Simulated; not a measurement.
Runs of the program on BiS. The structure is cubic, space group Pm-3m (No. 221). Conventional cell: a = 4.003 Å, b = 4.003 Å, c = 4.003 Å, α = 90.00°, β = 90.00°, γ = 90.00°. Bi (site symmetry m-3m) has 8 S at 3.47 Å as nearest neighbours. Around S (site symmetry m-3m) lie 8 Bi at 3.47 Å. The cell was built by a generator and needn't be a form met in nature.

```tsv
task	level	cell	cutoff (eV)	smearing	points for each segment of the path	gap on the mesh (eV)	pressure (GPa)	relaxed volume (Å³/atom)
relaxation of cell and atoms	revPBE	relaxed	420	fermi-dirac 0.05 eV	-	none	0.0	23.70
band structure	BLYP	as given	420	fermi-dirac 0.05 eV	14	none	-7.9	-
relaxation of cell and atoms	BLYP	relaxed	420	fermi-dirac 0.05 eV	-	none	0.0	(b)
single point	PBE	as given	420	gaussian 0.012 eV	-	none	-10.9	-
band structure	r2SCAN	as given	500	fermi-dirac 0.05 eV	14	none	(a)	-
```

Alike in all rows: potentials or basis built-in PAW; no spin polarisation; k mesh 7 × 7 × 7.

Estimate the missing entries.

(a) -11.9; (b) 25.19.

Caveats: spin-orbit coupling is left out, which moves the levels of the heavy elements; the PAW data sets come from PBE, with cores solved anew for the run's functional, which leaves a small shift of forces and pressure (some runs); the volume moved by over 15 % (some runs); the plane-wave basis is chosen anew once the cell has moved, so the energies of steps on either side of that aren't comparable (some runs).

A k mesh can miss the band edges, and the runs leave out spin-orbit coupling on Bi.

A gap of «none» marks a metal or a gap under the smearing width.

Wall times with 2 atoms in the input: PBE single point, 1 s; BLYP band structure, 2 s; revPBE cell relaxation, 5.1 s; r2SCAN band structure, 5.3 s; BLYP cell relaxation, 5.5 s. They ran on 2 threads of Arm Neoverse V1. Launch command: `dft run input.yaml --threads 2 --pin off --max-ram 5632MiB --backend cpu --events-out ev --progress --plain --runs-dir out`. This isn't a like-for-like benchmark. The hosts were shared, and the program was a development build.
